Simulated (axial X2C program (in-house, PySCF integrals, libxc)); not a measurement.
# TsO: bond curves with and without spin–orbit coupling, part 2 of 2

Computed with an in-house X2C program for linear molecules on PySCF integrals; all-electron X2C, Ts dyall-cv3z, O dyall-av3z. Earlier steps stand in the parts before.

## (9) PBE0, 2c

State followed: Ω = 3/2 (excess of +ω over −ω: ω = 3/2). The scan is laid around 2.146 Å, a first estimate of the minimum, and this SCF restarts from the orbitals of the search.

The SCF at the reference distance of 2.146 Å:

```text
two-component X2C + atomic mean field  PBE0
basis functions 236  fitting functions 1175  grid points 5081
iter        total energy     max residual
   1     -53484.650359929     1.45e-05
   2     -53484.650359904     5.90e-05
   3     -53484.650359932     2.55e-06
   4     -53484.650359933     1.61e-06
converged
one-electron -71857.47538360  Coulomb 19018.95343423  exact exchange -195.94948672  xc functional -607.65703617  nuclear repulsion 230.80609013  atomic mean-field constant -73.32797781
```

Along the bond, energies from the lowest point:

| R (Å) | E (eV) | μ (D) | HOMO (eV) | LUMO (eV) | iterations |
| --- | --- | --- | --- | --- | --- |
| 1.867 | 0.9578 | -4.91 | -5.19 | -2.67 | 15 |
| 1.953 | 0.3742 | -5.26 | -5.36 | -2.79 | 14 |
| 2.017 | 0.1371 | -5.45 | -5.48 | -2.87 | 15 |
| 2.082 | 0.0235 | -5.58 | -5.60 | -2.94 | 15 |
| 2.146 | 0.0000 | -5.63 | -5.70 | -2.99 | 4 |
| 2.221 | 0.0512 | -5.62 | -5.79 | -3.02 | 13 |
| 2.296 | 0.1561 | -5.55 | -5.86 | -3.02 | 15 |
| 2.393 | 0.3342 | -5.44 | -5.91 | -3.02 | 15 |
| 2.511 | 0.5810 | -5.35 | -5.95 | -3.29 | 16 |
| 2.683 | 0.9462 | -5.19 | -6.01 | -3.60 | 15 |

Dipoles are positive if O is the positive end.

Outer spinors at the reference distance:

```json
{"ω": "1/2", "occupied": "yes", "ε (eV)": "-30.73", "atomic character": "96% Ts d, 2% O s", "λ mixture": "59% σ, 41% π"}
{"ω": "-1/2", "occupied": "yes", "ε (eV)": "-30.71", "atomic character": "97% Ts d", "λ mixture": "59% σ, 41% π"}
{"ω": "3/2", "occupied": "yes", "ε (eV)": "-30.54", "atomic character": "99% Ts d", "λ mixture": "79% π, 21% δ"}
{"ω": "5/2", "occupied": "yes", "ε (eV)": "-30.53", "atomic character": "100% Ts d", "λ mixture": "100% δ"}
{"ω": "-3/2", "occupied": "yes", "ε (eV)": "-30.53", "atomic character": "99% Ts d", "λ mixture": "80% π, 20% δ"}
{"ω": "-5/2", "occupied": "yes", "ε (eV)": "-30.43", "atomic character": "100% Ts d", "λ mixture": "100% δ"}
{"ω": "1/2", "occupied": "yes", "ε (eV)": "-27.22", "atomic character": "69% Ts s, 18% O s, 7% O p", "λ mixture": "100% σ"}
{"ω": "-1/2", "occupied": "yes", "ε (eV)": "-26.83", "atomic character": "75% Ts s, 12% O s, 7% O p", "λ mixture": "100% σ"}
{"ω": "1/2", "occupied": "yes", "ε (eV)": "-23.60", "atomic character": "70% O s, 16% Ts s, 7% Ts p", "λ mixture": "99% σ, 1% π"}
{"ω": "-1/2", "occupied": "yes", "ε (eV)": "-22.31", "atomic character": "75% O s, 11% Ts s, 9% Ts p", "λ mixture": "99% σ, 1% π"}
{"ω": "-1/2", "occupied": "yes", "ε (eV)": "-14.34", "atomic character": "85% Ts p, 8% O p, 4% O s", "λ mixture": "67% π, 33% σ"}
{"ω": "1/2", "occupied": "yes", "ε (eV)": "-14.24", "atomic character": "84% Ts p, 10% O p, 3% O s", "λ mixture": "63% π, 37% σ"}
{"ω": "3/2", "occupied": "yes", "ε (eV)": "-8.45", "atomic character": "83% O p, 15% Ts p", "λ mixture": "100% π"}
{"ω": "1/2", "occupied": "yes", "ε (eV)": "-8.21", "atomic character": "65% O p, 30% Ts p", "λ mixture": "75% σ, 25% π"}
{"ω": "-1/2", "occupied": "yes", "ε (eV)": "-8.19", "atomic character": "84% O p, 13% Ts p", "λ mixture": "76% π, 24% σ"}
{"ω": "-1/2", "occupied": "yes", "ε (eV)": "-7.38", "atomic character": "68% O p, 26% Ts p", "λ mixture": "55% σ, 45% π"}
{"ω": "1/2", "occupied": "yes", "ε (eV)": "-6.75", "atomic character": "92% O p, 3% Ts d, 3% Ts p", "λ mixture": "93% π, 7% σ"}
{"ω": "-3/2", "occupied": "yes", "ε (eV)": "-6.56", "atomic character": "50% O p, 48% Ts p", "λ mixture": "100% π"}
{"ω": "3/2", "occupied": "yes", "ε (eV)": "-5.70", "atomic character": "78% Ts p, 16% O p, 3% Ts d", "λ mixture": "100% π"}
{"ω": "-3/2", "occupied": "no", "ε (eV)": "-2.99", "atomic character": "47% O p, 46% Ts p, 5% Ts d", "λ mixture": "100% π"}
{"ω": "1/2", "occupied": "no", "ε (eV)": "-2.28", "atomic character": "62% Ts p, 21% O p, 6% Ts d", "λ mixture": "84% σ, 16% π"}
{"ω": "-1/2", "occupied": "no", "ε (eV)": "-1.99", "atomic character": "55% Ts p, 27% O p, 7% Ts d", "λ mixture": "89% σ, 11% π"}
{"ω": "1/2", "occupied": "no", "ε (eV)": "0.42", "atomic character": "34% O s, 27% Ts p, 17% O p", "λ mixture": "86% σ, 14% π"}
```

PBE0 fields in the half plane through the axis: z from -2.4 to 4.5 Å across, distance from the axis 0.15 to 2.25 Å upwards; Ts lies at z = 0 and O at z = 2.146 Å; the ELF is damped to zero where the density is low.

log10 density (e/bohr³). Ten even steps from '0' (-5.19 ) to '9' (2.08 ):
```
112223333333222222111000
122333334333333322221100
222334444444333333222110
223344455544444443332211
223445555555445544433211
233445666665555555443221
233456677766556665543221
233456789876566776543321
```

ELF. Ten even steps from '0' (0.00 ) to '9' (0.87 ):
```
000123454321000000000000
000235565431000000000000
001245666542101111000000
001245666642113443210000
001245666653236776420000
001345656653258998631000
001356655564379999742000
001356665664386349852000
```

Re = 2.134 Å, ωe = 540 cm⁻¹, ωexe = 4.62 cm⁻¹, Be = 0.244 cm⁻¹, De = 2.11 eV, μ = -5.63 D.

## (10) HF, 2c

Output at 2.146 Å:

```text
two-component X2C + atomic mean field  HF
basis functions 236  fitting functions 1175  grid points 5081
iter        total energy     max residual
   1     -53464.841783924     4.29e+00
   2     -53464.904034776     2.76e-02
   3     -53464.910008299     1.82e-02
   4     -53464.914834059     2.04e-02
   5     -53464.918874079     1.79e-02
   6     -53464.925557857     1.51e-02
   7     -53464.930487223     6.17e-03
   8     -53464.931351031     3.10e-03
   9     -53464.931714932     1.07e-03
  10     -53464.931761793     8.21e-04
  11     -53464.931821918     3.92e-04
  12     -53464.931835912     8.27e-04
  13     -53464.931876355     1.53e-04
  14     -53464.931881481     1.33e-04
  15     -53464.931883164     3.33e-05
  16     -53464.931883274     1.47e-05
  17     -53464.931883285     3.49e-06
  18     -53464.931883286     1.70e-06
converged
one-electron -71855.80384121  Coulomb 19017.25931384  exact exchange -783.86546825  xc functional 0.00000000  nuclear repulsion 230.80609013  atomic mean-field constant -73.32797781
```

No constants are quoted: the lowest point is the long end of the scan.

## (11) LDA, 2c

The SCF at the reference distance of 2.146 Å:

```text
two-component X2C + atomic mean field  LDA
basis functions 236  fitting functions 1175  grid points 5081
iter        total energy     max residual
   1     -53455.103257032     4.13e+00
   2     -53455.134044372     7.33e-02
   3     -53454.964805633     1.47e-01
   4     -53455.110201718     6.20e-02
   5     -53455.138972076     2.50e-03
   6     -53455.138987475     3.40e-03
   7     -53455.139074420     1.01e-03
   8     -53455.139080725     3.41e-05
   9     -53455.139080766     4.13e-05
  10     -53455.139080795     1.19e-05
  11     -53455.139080796     2.16e-05
  12     -53455.139080799     2.66e-07
  13     -53455.139080799     2.16e-07
converged
one-electron -71854.69476983  Coulomb 19015.80190460  exact exchange 0.00000000  xc functional -773.72432790  nuclear repulsion 230.80609013  atomic mean-field constant -73.32797781
```

Re = 2.124 Å, ωe = 576 cm⁻¹, ωexe = 2.82 cm⁻¹, Be = 0.2464 cm⁻¹, De = 3.79 eV, μ = -5.44 D.

## (12) Correlated methods, 2c

Correlated methods: 13 electrons correlated (frozen shells, counted by type: Ts 6 s, 5 p, 4 d, 2 f; O 1 s), 245 virtual spinors in MP2, 90 natural virtuals in coupled cluster.

Output of the correlated part at 2.146 Å:

```text
correlated 13  virtual 245  natural virtual 90  E(MP2) -0.308413702  MP2 remainder -0.019248012
iter   CCSD correlation   residual
   1     -0.296627049   1.33e-01
   2     -0.304839795   7.58e-02
   3     -0.310324483   4.69e-02
   4     -0.312478615   3.28e-02
   5     -0.314612983   1.99e-02
   6     -0.315265499   9.13e-03
   7     -0.315399144   3.93e-03
   8     -0.315510920   1.85e-03
   9     -0.315462477   8.91e-04
  10     -0.315482894   4.17e-04
  11     -0.315476129   1.85e-04
  12     -0.315478130   9.19e-05
  13     -0.315476981   5.20e-05
  14     -0.315476039   2.50e-05
  15     -0.315475717   1.19e-05
  16     -0.315475479   6.15e-06
  17     -0.315475428   3.49e-06
  18     -0.315475443   2.01e-06
(T) -0.012929243  T1 0.0849  D1 0.2752  max T2 0.103
```

MP2: No constants are quoted: the dipole of the HF reference doesn't run smoothly along the scan, a sign that its character may change, so the fit is set aside.

CCSD: No constants are quoted: the dipole of the HF reference doesn't run smoothly along the scan, a sign that its character may change, so the fit is set aside.

CCSD(T): No constants are quoted: the dipole of the HF reference doesn't run smoothly along the scan, a sign that its character may change, so the fit is set aside.

## (13) A higher determinant, 2c

State: Ω = 1/2 (excess of +ω over −ω: ω = 1/2).

Output at the reference distance:

```text
two-component X2C + atomic mean field  PBE0
basis functions 236  fitting functions 1175  grid points 5081
iter        total energy     max residual
   1     -53484.617947195     3.70e-06
   2     -53484.617947195     4.22e-06
converged
one-electron -71858.39821825  Coulomb 19019.92244062  exact exchange -195.96656317  xc functional -607.65371872  nuclear repulsion 230.80609013  atomic mean-field constant -73.32797781
```

| R (Å) | E above the lowest PBE0 point (eV) |
| --- | --- |
| 1.867 | 2.599 |
| 1.953 | 1.791 |
| 2.017 | 1.373 |
| 2.082 | 1.077 |
| 2.146 | 0.882 |
| 2.221 | 0.755 |
| 2.296 | 0.711 |
| 2.393 | 0.743 |
| 2.511 | 0.871 |

Re = 2.308 Å, ωe = 432 cm⁻¹, ωexe = 2.47 cm⁻¹, Be = 0.2086 cm⁻¹, μ = -4.22 D. Te = 0.71 eV. As a difference of two determinants it need not be a gap between pure terms.

## (14) The 2c curves together

Energy (eV) of the followed determinant, 2c, from each level's lowest point:

| R (Å) | PBE0 | HF (dipole not smooth) | MP2 (HF's dipole not smooth) | CCSD (HF's dipole not smooth) | CCSD(T) (HF's dipole not smooth) | LDA |
| --- | --- | --- | --- | --- | --- | --- |
| 1.867 | 0.958 | 2.057 | 0.741 | n/a | n/a | 0.932 |
| 1.953 | 0.374 | 1.249 | 0.603 | 0.499 | 0.474 | 0.353 |
| 2.017 | 0.137 | 0.815 | 0.357 | 0.244 | 0.224 | 0.121 |
| 2.082 | 0.023 | 0.510 | 0.167 | 0.094 | 0.079 | 0.013 |
| 2.146 | 0.000 | 0.311 | 0.048 | 0.019 | 0.011 | 0.000 |
| 2.221 | 0.051 | 0.184 | 0.000 | 0.000 | 0.000 | 0.071 |
| 2.296 | 0.156 | 0.135 | 0.092 | 0.040 | 0.050 | 0.206 |
| 2.393 | 0.334 | 0.100 | 0.550 | 0.212 | 0.231 | 0.438 |
| 2.511 | 0.581 | 0.050 | 0.918 | n/a | n/a | 0.765 |
| 2.683 | 0.946 | 0.000 | 1.217 | n/a | n/a | 1.250 |


## (15) Results

What follows sums up all 2 parts.

Lowest determinant that the search found at its distance, spin-free: M_S = 1/2, Λ = 1 (beyond closed shells: π+α, π+β, π-α).

Lowest determinant that the search found at its distance, 2c: Ω = 3/2 (excess of +ω over −ω: ω = 3/2).

```json
{"Hamiltonian": "spin-free", "level": "PBE0", "Re (Å)": "2.072", "ωe (cm⁻¹)": "602", "De (eV)": "2.05", "μ (D)": "-3.54"}
{"Hamiltonian": "spin-free", "level": "CCSD", "Re (Å)": "2.106", "ωe (cm⁻¹)": "586", "De (eV)": "1.67", "μ (D)": "n/a"}
{"Hamiltonian": "spin-free", "level": "CCSD(T)", "Re (Å)": "2.105", "ωe (cm⁻¹)": "591", "De (eV)": "1.86", "μ (D)": "n/a"}
{"Hamiltonian": "spin-free", "level": "LDA", "Re (Å)": "2.058", "ωe (cm⁻¹)": "641", "De (eV)": "3.71", "μ (D)": "-3.66"}
{"Hamiltonian": "2c", "level": "PBE0", "Re (Å)": "2.134", "ωe (cm⁻¹)": "540", "De (eV)": "2.11", "μ (D)": "-5.63"}
{"Hamiltonian": "2c", "level": "LDA", "Re (Å)": "2.124", "ωe (cm⁻¹)": "576", "De (eV)": "3.79", "μ (D)": "-5.44"}
```

Dipoles are positive if O is the positive end. No constants: spin-free HF (the lowest point is the long end of the scan); spin-free MP2 (the reference is strongly spin-contaminated); 2c HF (the lowest point is the long end of the scan); 2c MP2 (the dipole of the HF reference doesn't run smoothly along the scan, a sign that its character may change, so the fit is set aside); 2c CCSD (the dipole of the HF reference doesn't run smoothly along the scan, a sign that its character may change, so the fit is set aside); 2c CCSD(T) (the dipole of the HF reference doesn't run smoothly along the scan, a sign that its character may change, so the fit is set aside).


What this shows: At PBE0, going from spin-free to two-component changes Re by +62 mÅ, ωe by -10.4 %, so spin–orbit coupling matters for this bond. De moves by +0.05 eV; both De rest on single-determinant atoms, which can miss part of an open shell's spin–orbit lowering.

De refers to Ts + O, each in the lowest determinant found, which need not be this curve's own limit. The state is a single determinant with fixed occupations, the lowest that a limited PBE0 search found. De is counted from the lowest determinant-based energies of the atoms at the same level, without counterpoise correction. Density functionals use the spin component along the axis (collinear). CCSD and (T) use frozen natural virtuals with an MP2 correction for the truncation. The spin-free determinant is spin-contaminated at some levels. With the outer-core shells frozen, correlated bond lengths of heavy atoms tend to come out a few hundredths of an ångström too long. T1 at Re is 0.049 (Lee–Taylor), above the customary mark of 0.02.

Cost: 13 timed runs behind this (inputs of 2 atoms) needed 4.3 to 88 s of wall time each (median 14 s), on one thread of Intel Xeon at 2.3 GHz. The hosts were shared with other jobs, which can slow a run.
